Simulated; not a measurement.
# CuSn4: one candidate of a structure search, part 2 of 2

Aim: relax a trial structure of CuSn4 and see where it ends.

DFT PBE, scalar-relativistic, plane waves, PAW.

### 4 Final relaxation

The end of the coarse run is made exact in the group found at a tolerance of 0.06 Å and reduced to its primitive cell.

input.yaml

```yaml
crystal:
  lattice:
    - [-3.2134550292, 3.2134550292, 3.2134550292]
    - [3.2134550292, -3.2134550292, 3.2134550292]
    - [3.2134550292, 3.2134550292, -3.2134550292]
  atoms:
    - { symbol: Cu, position: [0.0, 0.0, 0.0] }
    - { symbol: Sn, position: [0.5, 0.5, 0.5] }
    - { symbol: Sn, position: [0.0, 0.0, 0.5] }
    - { symbol: Sn, position: [0.0, 0.5, 0.0] }
    - { symbol: Sn, position: [0.5, 0.0, 0.0] }
basis:
  ecutwfc: 420
kpoints:
  mp_grid: { grid: [8, 8, 8] }
hamiltonian:
  xc: pbe
scf:
  occupations: { method: gaussian, width: 0.1 }
output:
  forces: true
  stress: true
  eigenvalues: true
relax:
  adjacent_minimum: "off"
  f_tol: 0.01
  max_steps: 80
  cell: { stress_tol: 0.05 }
```

Launch:

```sh
> dft run input.yaml --threads 1 --pin off --max-ram 2560MiB --backend cpu --events-out ev --progress --plain --runs-dir out
```

Output:

```text
Warning: RAYON_NUM_THREADS=1 ignored (pool sized by the plan → 1); use --threads N
Engine: dft, x86_64-unknown-linux-gnu
Pseudopotentials: kind: paw
Pseudopotential: Cu, paw, valence charge 19, recommended cutoff 420 eV (normal), Cu.paw
Pseudopotential: Sn, paw, valence charge 14, recommended cutoff 420 eV (normal), Sn.paw
Functional definition: PBE
  parameter kappa = 0.804
  parameter beta = 0.06672455060314922
  exchange = pbe_x(kappa = kappa, mu = beta*pi^2/3)
  correlation = pbe_c(beta = beta)
Crystal: 5 atoms, lattice volume = 132.732 Å³
Basis set: ecut = 420 eV, 2587 PW (Γ), exchange–correlation on 80×80×80 points (8 copies of the dense FFT grid, shifted against one another)
Bands: 45, of which v1, the nominal top of the filled ones, is band 38 counted from 1 (37 counted from 0)
Symmetry: 48 space group operations
Space group: Im-3m (ITA 229), of the structure as read, at distance tolerance 5.1e-5 Å
k-points: 29 of 512
Non-local potential: Cu, projectors of the file, l = 0: 3, l = 1: 2, l = 2: 3, l = 3: 1
Non-local potential: Sn, projectors of the file, l = 0: 2, l = 1: 2, l = 2: 2, l = 3: 2
PAW form: soft (Blöchl's): semilocal exchange-correlation on the pseudo side does not see the compensation charge
PAW one-centre angular grid: Cu, 590 points (default); XC on 64 Gauss nodes
PAW one-centre angular grid: Sn, 590 points (default); XC on 64 Gauss nodes
Initial density: superposition of atomic densities (neutral atoms: chi_scale 0, normalization atom), corrected by the library's trained network
Initial wavefunctions: pseudopotential atomic-orbital guess
Functional: x = pbe(κ = 0.804, μ = 0.2195149727645171), c = pbe(β = 0.06672455060314922)
SCF iter   1: F=—  HF=-30721.349345 eV  |F-HF|=—  |Δ(HF+E_count)|=         —  Δρ=1.27e-3  dr2=1.70e-3  ethr=1.77e-3  ⟨swp⟩=7.6  Hψ=5298  notcnv=0  defer=3
preconditioner: auto → LDOS  [metal: Δε(μ)=0.013 eV  Ē_g=17.302 eV  σ=0.100 eV  W_gap=0.07  n_scr=42 (ndim 8)  ℏωp=26.4 eV  f_vac=0.016  D(μ)=2.33/eV (n_scr^D=12)  β→1.0]
SCF iter   2: F=—  HF=-30721.350421 eV  |F-HF|=—  |Δ(HF+E_count)|=   1.08e-3  Δρ=1.69e-3  dr2=2.05e-3  ethr=2.27e-6  ⟨swp⟩=2.3  Hψ=2644  notcnv=0  defer=5
SCF iter   3: F=—  HF=-30721.350130 eV  |F-HF|=—  |Δ(HF+E_count)|=   2.91e-4  Δρ=1.30e-3  dr2=1.40e-3  ethr=2.27e-6  ⟨swp⟩=2.0  Hψ=2326  notcnv=0  defer=5
SCF iter   4: F=—  HF=-30721.349921 eV  |F-HF|=—  |Δ(HF+E_count)|=   2.09e-4  Δρ=6.69e-4  dr2=3.50e-4  ethr=1.86e-6  ⟨swp⟩=2.0  Hψ=1383  notcnv=0  defer=5
SCF iter   5: F=—  HF=-30721.349847 eV  |F-HF|=—  |Δ(HF+E_count)|=   7.40e-5  Δρ=1.54e-4  dr2=1.87e-5  ethr=4.67e-7  ⟨swp⟩=2.0  Hψ=1449  notcnv=0  defer=5
SCF iter   6: F=—  HF=-30721.349847 eV  |F-HF|=—  |Δ(HF+E_count)|=   2.73e-7  Δρ=9.90e-6  dr2=7.74e-8  ethr=1.33e-10  ⟨swp⟩=9.1  Hψ=6486  notcnv=0
SCF iter   7: F=-30721.349846 eV  HF=-30721.349847 eV  |F-HF|=4.70e-8  |Δ(HF+E_count)|=   5.42e-9  Δρ=6.32e-6  dr2=4.11e-8  ethr=1.03e-10  ⟨swp⟩=2.8  Hψ=4218  notcnv=0
SCF 1 converged in 7 iterations: F = -30721.349846 eV  dr2 = 4.11e-8
relax step   1: F+E_penalty+E_count = -30721.34984647 eV  Δ(F+E_penalty+E_count) = +0.000e0 eV  max|allowed force component| = 9.540e-29 eV/Å  Δτ_max = 0.0000 Å  P = -0.469 GPa  Ω = 132.732 Å³  (7 SCF iters, dr2 threshold 1.00e-7 eV, accepted)
Crystal: 5 atoms, lattice volume = 131.053 Å³
Initial density: handed on by an earlier stage of this run
Initial wavefunctions: those handed on with the density
iter 1 solved again at ethr=3.77e-6 eV; its pass at ethr=3.10e-3 eV (dr2=2.83e-3 eV) is discarded
SCF iter   1: F=—  HF=-30721.352250 eV  |F-HF|=—  |Δ(HF+E_count)|=         —  Δρ=1.62e-3  dr2=2.68e-3  ethr=3.77e-6  ⟨swp⟩=1.9  Hψ=6148  notcnv=0
preconditioner: auto → LDOS  [metal: Δε(μ)=0.058 eV  Ē_g=17.348 eV  σ=0.100 eV  W_gap=0.30  n_scr=42 (ndim 8)  ℏωp=26.6 eV  f_vac=0.013  D(μ)=2.21/eV (n_scr^D=12)  β→1.0]
SCF iter   2: F=—  HF=-30721.352365 eV  |F-HF|=—  |Δ(HF+E_count)|=   1.14e-4  Δρ=1.78e-3  dr2=2.17e-3  ethr=3.58e-6  ⟨swp⟩=2.0  Hψ=2388  notcnv=0
SCF iter   3: F=—  HF=-30721.351850 eV  |F-HF|=—  |Δ(HF+E_count)|=   5.15e-4  Δρ=1.86e-4  dr2=3.25e-5  ethr=2.89e-6  ⟨swp⟩=2.0  Hψ=2325  notcnv=0
SCF iter   4: F=—  HF=-30721.351853 eV  |F-HF|=—  |Δ(HF+E_count)|=   3.00e-6  Δρ=5.82e-5  dr2=2.27e-6  ethr=4.33e-8  ⟨swp⟩=2.0  Hψ=2307  notcnv=0
SCF iter   5: F=-30721.351853 eV  HF=-30721.351853 eV  |F-HF|=4.19e-7  |Δ(HF+E_count)|=   5.52e-7  Δρ=2.35e-5  dr2=4.72e-7  ethr=6.67e-10  ⟨swp⟩=7.0  Hψ=5050  notcnv=0
SCF 2 converged in 5 iterations: F = -30721.351853 eV  dr2 = 4.72e-7
relax step   2: F+E_penalty+E_count = -30721.35185272 eV  Δ(F+E_penalty+E_count) = -2.006e-3 eV  max|allowed force component| = 2.125e-29 eV/Å  Δτ_max = 0.0000 Å  P = +0.173 GPa  Ω = 131.053 Å³  energy of the carried Pulay correction = +4.119e-4 eV  (5 SCF iters, dr2 threshold 5.00e-7 eV, accepted)
Crystal: 5 atoms, lattice volume = 131.502 Å³
iter 1 solved again at ethr=2.80e-7 eV; its pass at ethr=3.10e-3 eV (dr2=2.10e-4 eV) is discarded
SCF iter   1: F=—  HF=-30721.352013 eV  |F-HF|=—  |Δ(HF+E_count)|=         —  Δρ=4.54e-4  dr2=2.11e-4  ethr=2.80e-7  ⟨swp⟩=2.2  Hψ=5996  notcnv=0
preconditioner: auto → LDOS  [metal: Δε(μ)=0.054 eV  Ē_g=17.344 eV  σ=0.100 eV  W_gap=0.28  n_scr=42 (ndim 8)  ℏωp=26.5 eV  f_vac=0.014  D(μ)=2.24/eV (n_scr^D=12)  β→1.0]
SCF iter   2: F=—  HF=-30721.352037 eV  |F-HF|=—  |Δ(HF+E_count)|=   2.37e-5  Δρ=5.20e-4  dr2=1.87e-4  ethr=2.80e-7  ⟨swp⟩=2.0  Hψ=2390  notcnv=0
SCF iter   3: F=—  HF=-30721.351992 eV  |F-HF|=—  |Δ(HF+E_count)|=   4.48e-5  Δρ=7.14e-5  dr2=3.78e-6  ethr=2.49e-7  ⟨swp⟩=2.0  Hψ=2312  notcnv=0
SCF iter   4: F=—  HF=-30721.351979 eV  |F-HF|=—  |Δ(HF+E_count)|=   1.35e-5  Δρ=1.37e-5  dr2=1.21e-7  ethr=5.05e-9  ⟨swp⟩=2.0  Hψ=2388  notcnv=0
SCF iter   5: F=-30721.351979 eV  HF=-30721.351979 eV  |F-HF|=2.53e-8  |Δ(HF+E_count)|=   4.29e-8  Δρ=5.92e-6  dr2=2.99e-8  ethr=1.00e-10  ⟨swp⟩=5.6  Hψ=4437  notcnv=0
SCF 3 converged in 5 iterations: F = -30721.351979 eV  dr2 = 2.99e-8
relax step   3: F+E_penalty+E_count = -30721.35197886 eV  Δ(F+E_penalty+E_count) = -1.261e-4 eV  max|allowed force component| = 2.062e-29 eV/Å  Δτ_max = 0.0000 Å  P = -0.004 GPa  Ω = 131.502 Å³  energy of the carried Pulay correction = +3.013e-4 eV  (5 SCF iters, dr2 threshold 7.51e-8 eV, accepted)
Initial wavefunctions: pseudopotential atomic-orbital guess (no wavefunctions were taken with the density)
iter 1 solved again at ethr=1.64e-7 eV; its pass at ethr=3.10e-3 eV (dr2=1.23e-4 eV) is discarded
SCF iter   1: F=—  HF=-30721.351672 eV  |F-HF|=—  |Δ(HF+E_count)|=         —  Δρ=1.19e-5  dr2=6.18e-8  ethr=1.64e-7  ⟨swp⟩=3.2  Hψ=8423  notcnv=0
eigensolver tolerance schedule: the retry pair's looser diagonalisation over-reported the residual by 1985.11 of it (diagonalisation noise at 0.12 of the residual, at the tolerance the schedule requests for it); recorded, not acted on — ethr = c·dr2/N_el stays at c = 1.0e-1
preconditioner: auto → LDOS  [metal: Δε(μ)=0.054 eV  Ē_g=17.342 eV  σ=0.100 eV  W_gap=0.28  n_scr=42 (ndim 8)  ℏωp=26.5 eV  f_vac=0.014  D(μ)=2.24/eV (n_scr^D=12)  β→1.0]
SCF iter   2: F=—  HF=-30721.351675 eV  |F-HF|=—  |Δ(HF+E_count)|=   3.48e-6  Δρ=1.91e-5  dr2=3.40e-7  ethr=8.24e-11  ⟨swp⟩=3.0  Hψ=2664  notcnv=0
SCF iter   3: F=—  HF=-30721.351675 eV  |F-HF|=—  |Δ(HF+E_count)|=   4.65e-8  Δρ=8.35e-6  dr2=4.53e-8  ethr=8.24e-11  ⟨swp⟩=2.4  Hψ=2411  notcnv=0
SCF iter   4: F=—  HF=-30721.351675 eV  |F-HF|=—  |Δ(HF+E_count)|=   1.40e-8  Δρ=1.56e-6  dr2=2.23e-9  ethr=6.04e-11  ⟨swp⟩=2.0  Hψ=2385  notcnv=0
SCF iter   5: F=—  HF=-30721.351675 eV  |F-HF|=—  |Δ(HF+E_count)|=  2.22e-10  Δρ=6.84e-7  dr2=3.99e-10  ethr=2.98e-12  ⟨swp⟩=3.0  Hψ=2449  notcnv=0
SCF iter   6: F=-30721.351675 eV  HF=-30721.351675 eV  |F-HF|=2.91e-11  |Δ(HF+E_count)|=  8.37e-11  Δρ=1.40e-7  dr2=1.74e-11  ethr=1.00e-12  ⟨swp⟩=4.2  Hψ=5108  notcnv=0
SCF 4 converged in 6 iterations: F = -30721.351675 eV  dr2 = 1.74e-11
relax step   4: F+E_penalty+E_count = -30721.35167517 eV  Δ(F+E_penalty+E_count) = +3.037e-4 eV  max|allowed force component| = 2.272e-29 eV/Å  Δτ_max = 0.0000 Å  P = -0.003 GPa  Ω = 131.502 Å³  stress off target by 2.51e-3 GPa  SCF on the basis re-selected at this cell (its energy is not comparable with the rows above)  (6 SCF iters)
basis re-selected at this cell: Δ(F+E_penalty+E_count) = +3.037e-4 eV, ΔP = +0.001 GPa vs the last step (what re-selecting the basis moved, of the pressure what is left beyond the Pulay correction that the steps carried, after the strain that the cell walked since its last selection, with what the two solves' SCF thresholds leave and, on support functions, any second-order correction that the steps lacked; it is no measure of the basis error at this ecutwfc). This SCF's stress stands 2.51e-3 GPa from its target on what of the cell is left free (relax.cell.stress_tol is 5.00e-2 GPa) and its largest allowed force component is 2.27e-29 eV/Å (relax.f_tol is 1.00e-2 eV/Å): within both
SCF converged after 6 iterations
Free energy (F): -30721.351675 eV
Harris-Foulkes:  -30721.351675 eV  (|F-HF|=2.91e-11)
Internal energy: -30721.340463 eV  (E = F + TS)
E sigma→0 (E₀):  -30721.346069 eV
Entropy (-TS):   -0.011212 eV (-2.242 meV/atom)
Fermi energy:    10.069009 eV
--- Per-component energies (eV) ---
  E_band       = -859.231430
  E_kinetic    = 1044.331739
  E_local      = -9740.738114  (includes V_loc(G=0)·N_el)
  E_nonlocal   = 264.529799
  E_hartree    = 4974.577715
  E_xc         = -1618.115318
  E_vxc        = -497.431065  (∫ρ·V_xc dr)
  E_paw        = -18211.339056  (= ΣΔE_a)
  E_vpaw       = -1879.079944  (= ΣTr[D̂ρ^β])
  E_aug_tail   = 0.000254  (compensation charges beyond the density's cutoff)
  E_ewald      = -7434.587481
  E_smearing   = -0.011212  (= −TS)
  E_closure    = -0.000000  (closes the sum)
  Σ components = -30721.351675   (vs F -30721.351675, Δ=0.00e0)
--- Forces (eV/Å), atoms counted from 1 ---
  atom   1  Cu    -0.00000000     0.00000000    -0.00000000
  atom   2  Sn     0.00000000    -0.00000000    -0.00000000
  atom   3  Sn     0.00000000     0.00000000    -0.00000000
  atom   4  Sn     0.00000000    -0.00000000    -0.00000000
  atom   5  Sn     0.00000000    -0.00000000     0.00000000
  max |Σ_I F_I| component: 7.42e-29 eV/Å
--- Stress (GPa, compression-positive) ---
       -0.002513       0.000000       0.000000
       -0.000000      -0.002513       0.000000
        0.000000       0.000000      -0.002513
  P = ⅓ Tr σ = -0.0025 GPa (-0.025 kbar)
--- Band table (eV; the first three rows and the last of 29) ---
  k-point 0: bands = ["-102.9299", "-60.3145", "-60.3145", "-60.3145", "-11.5233", "-11.5233", "-11.4487", "-11.4221", "-11.4221", "-11.4071", "-11.4071", "-11.4071", "-11.3340", "-11.3340", "-11.3340", "-11.3248", "-11.3248", "-11.3248", "-11.2667", "-11.2667", "-11.2667", "-11.1712", "-11.1712", "-11.1712", "-0.5640", "4.4786", "4.4786", "4.4786", "6.8351", "6.8351", "6.9761", "6.9761", "6.9761", "7.5677", "7.5677", "7.5677", "8.0399", "8.0399", "8.0399", "10.0527", "12.9812", "12.9812", "14.1914", "14.1914", "14.1914"]
  k-point 1: bands = ["-102.9299", "-60.3145", "-60.3145", "-60.3145", "-11.5185", "-11.5107", "-11.4430", "-11.4182", "-11.4163", "-11.4111", "-11.4002", "-11.4001", "-11.3376", "-11.3334", "-11.3333", "-11.3284", "-11.3239", "-11.3238", "-11.2719", "-11.2691", "-11.2690", "-11.1855", "-11.1782", "-11.1780", "-0.4518", "4.1064", "4.3419", "4.3536", "6.5306", "6.7555", "6.7898", "6.7994", "7.0165", "7.4641", "7.7236", "8.1019", "8.1403", "8.3888", "8.5155", "10.5504", "13.2299", "13.3725", "13.5362", "13.5883", "14.3160"]
  k-point 2: bands = ["-102.9299", "-60.3145", "-60.3145", "-60.3145", "-11.5049", "-11.4747", "-11.4280", "-11.4228", "-11.4073", "-11.3990", "-11.3815", "-11.3812", "-11.3483", "-11.3387", "-11.3335", "-11.3331", "-11.3193", "-11.3190", "-11.2874", "-11.2759", "-11.2756", "-11.2257", "-11.1971", "-11.1967", "-0.1172", "3.2051", "4.0672", "4.0969", "6.1370", "6.5738", "6.7160", "6.7588", "7.0227", "7.3930", "7.7389", "8.3778", "8.9594", "9.2602", "9.5612", "11.7127", "12.2718", "12.5331", "14.0109", "14.5341", "14.6618"]
  k-point 28: bands = ["-102.9299", "-60.3145", "-60.3145", "-60.3145", "-11.5102", "-11.5102", "-11.5102", "-11.4169", "-11.4169", "-11.4169", "-11.3405", "-11.3405", "-11.3405", "-11.3322", "-11.3322", "-11.3322", "-11.3056", "-11.3056", "-11.3056", "-11.2632", "-11.2601", "-11.2601", "-11.1666", "-11.1666", "2.1617", "2.1617", "2.1617", "3.8489", "5.5132", "5.5132", "6.3496", "6.3496", "6.3496", "7.3848", "7.3848", "8.0026", "10.4338", "10.4338", "10.4338", "14.3161", "14.3161", "14.3161", "15.9285", "16.7836", "16.7836"]
--- Relaxed structure (3 steps of the walk, 3 accepted, 1 SCFs on fresh bases) ---
  F+E_penalty+E_count = -30721.35167517 eV   max|allowed force component| = 2.272e-29 eV/Å   (the final SCF, on the basis selected at the relaxed cell)
  cell:  # Å, volume = 131.5021 Å³
    - [-3.203496338238905, 3.203496338238905, 3.203496338238905]
    - [3.203496338238905, -3.203496338238905, 3.203496338238905]
    - [3.203496338238905, 3.203496338238905, -3.203496338238905]
  atoms:
    - { symbol: Cu, position: [9.289662953656834e-35, -1.6381771230111306e-34, -9.28966295366354e-35] }
    - { symbol: Sn, position: [0.5, 0.5, 0.5] }
    - { symbol: Sn, position: [0.0, 0.0, 0.5] }
    - { symbol: Sn, position: [0.0, 0.5, 0.0] }
    - { symbol: Sn, position: [0.5, 0.0, 0.0] }
```

Run time: 72 s. Hardware: 1 thread of Intel Xeon at 2.50GHz (Skylake/Cascade Lake), shared host; peak memory 0.51 GiB.

The steps of the relaxation:

| step | E - E(step 1) (eV/cell) | largest force component (eV/Å) | pressure (GPa) | volume (Å³) |
| --- | --- | --- | --- | --- |
| 1 | 0.0000 | 0.0000 | -0.47 | 132.73 |
| 2 | -0.0020 | 0.0000 | 0.17 | 131.05 |
| 3 | -0.0021 | 0.0000 | 0.00 | 131.50 |
| 4 | -0.0018 | 0.0000 | 0.00 | 131.50 |

Step 1 is the start. Step 4 repeats the geometry before it on a plane-wave basis chosen anew for that cell, so its energy need not be comparable with the rows above.

Lengths and angles in the start's conventional setting:

|  | before | after | change |
| --- | --- | --- | --- |
| a (Å) | 6.427 | 6.407 | -0.3 % |
| b (Å) | 6.427 | 6.407 | -0.3 % |
| c (Å) | 6.427 | 6.407 | -0.3 % |
| volume (Å³/atom) | 26.55 | 26.30 | -0.9 % |
| shortest distance (Å) | 2.783 | 2.774 | -0.3 % |
| space group (0.01 Å) | Im-3m | Im-3m | same |

Forces and stress were held to the start's 48 operations: a distortion of lower symmetry was not tested.

### 5 Changed: occupations.method cold, occupations.width 0.2, accuracy low, ecutwfc left out

input.yaml

```yaml
crystal:
  lattice:
    - [-3.2034963382, 3.2034963382, 3.2034963382]
    - [3.2034963382, -3.2034963382, 3.2034963382]
    - [3.2034963382, 3.2034963382, -3.2034963382]
  atoms:
    - { symbol: Cu, position: [0.0, 0.0, 0.0] }
    - { symbol: Sn, position: [0.5, 0.5, 0.5] }
    - { symbol: Sn, position: [0.0, 0.0, 0.5] }
    - { symbol: Sn, position: [0.0, 0.5, 0.0] }
    - { symbol: Sn, position: [0.5, 0.0, 0.0] }
kpoints:
  mp_grid: { grid: [8, 8, 8] }
hamiltonian:
  xc: pbe
scf:
  occupations: { method: cold, width: 0.2 }
output:
  forces: true
  eigenvalues: true
  stress: true
accuracy: low
```

Launch:

```sh
> dft run input.yaml --threads 1 --pin off --max-ram 2560MiB --backend cpu --events-out ev --progress --plain --runs-dir out
```

Output (excerpt; [...] marks lines left out):

```text
Warning: RAYON_NUM_THREADS=1 ignored (pool sized by the plan → 1); use --threads N
[...]
[... 4 set-up lines as earlier in the session ...]
[...]
Crystal: 5 atoms, lattice volume = 131.502 Å³
Basis set: ecut = 420 eV, 2587 PW (Γ), exchange–correlation on 80×80×80 points (8 copies of the dense FFT grid, shifted against one another)
Bands: 45, of which v1, the nominal top of the filled ones, is band 38 counted from 1 (37 counted from 0)
[... 2 set-up lines as earlier in the session ...]
k-points: 29 of 512
[...]
SCF iter   1: F=—  HF=-30721.340922 eV  |F-HF|=—  |Δ(HF+E_count)|=         —  Δρ=1.22e-3  dr2=1.75e-3  ethr=1.77e-3  ⟨swp⟩=7.1  Hψ=5131  notcnv=0
[...]
SCF converged after 7 iterations
Stability not checked: this state was not tested for a lower state beside it, because cold or Methfessel-Paxton smearing, or corrected tetrahedra, fill the levels in a way that the test cannot read (fill_not_monotonic; see scf.lower_state_search)
Free energy (F): -30721.341415 eV
[...]
E sigma→0 (E₀):  -30721.342172 eV
Entropy (-TS):   0.002272 eV (0.454 meV/atom)
Fermi energy:    10.075286 eV
[...]
--- Forces (eV/Å), atoms counted from 1 ---
  atom   1  Cu    -0.00000000     0.00000000    -0.00000000
  atom   2  Sn     0.00000000     0.00000000     0.00000000
  atom   3  Sn     0.00000000     0.00000000    -0.00000000
  atom   4  Sn     0.00000000    -0.00000000     0.00000000
  atom   5  Sn     0.00000000    -0.00000000    -0.00000000
[...]
--- Stress (GPa, compression-positive) ---
       -0.007737       0.000000       0.000000
        0.000000      -0.007737      -0.000000
        0.000000       0.000000      -0.007737
  P = ⅓ Tr σ = -0.0077 GPa (-0.077 kbar)
--- Band table (eV; the first three rows and the last of 29) ---
[...]
```

Wall time 20 s (1 thread of Intel Xeon at 2.50GHz (Skylake/Cascade Lake), shared host); peak memory 0.47 GiB.

```tsv
run	ending	energy change	pressure (GPa)	gap (eV)	force (eV/Å)	cycles	time
step 4	converged	0	0.0	0.00	0.00	-	72 s
variant	converged	+0.8 meV/atom (σ→0)	0.0	0.00	0.00	7	20 s
```

Changing the smearing moves the energy by +0.8 meV/atom (σ→0 values).

### 6 Results

What follows sums up all 2 parts. Changes of volume or cell count from the first structure of part 1.

| quantity | value |
| --- | --- |
| symmetry at the end (tolerance 0.05 Å) | space group Im-3m (No. 229) |
| conventional cell | a = 6.407 Å, b = 6.407 Å, c = 6.407 Å, α = 90.00°, β = 90.00°, γ = 90.00° |
| volume | 26.30 Å³/atom |
| energy over the elements, grey Sn | +0.14 eV/atom |
| gap on the mesh | none (metal) |

The space group Im-3m (No. 229) is kept, and the volume per atom shrinks by 10.6 % from the first guess. With a positive formation energy it can't be a ground state. No finished test with a distortion of lower symmetry is shown, so the end may be a saddle point.
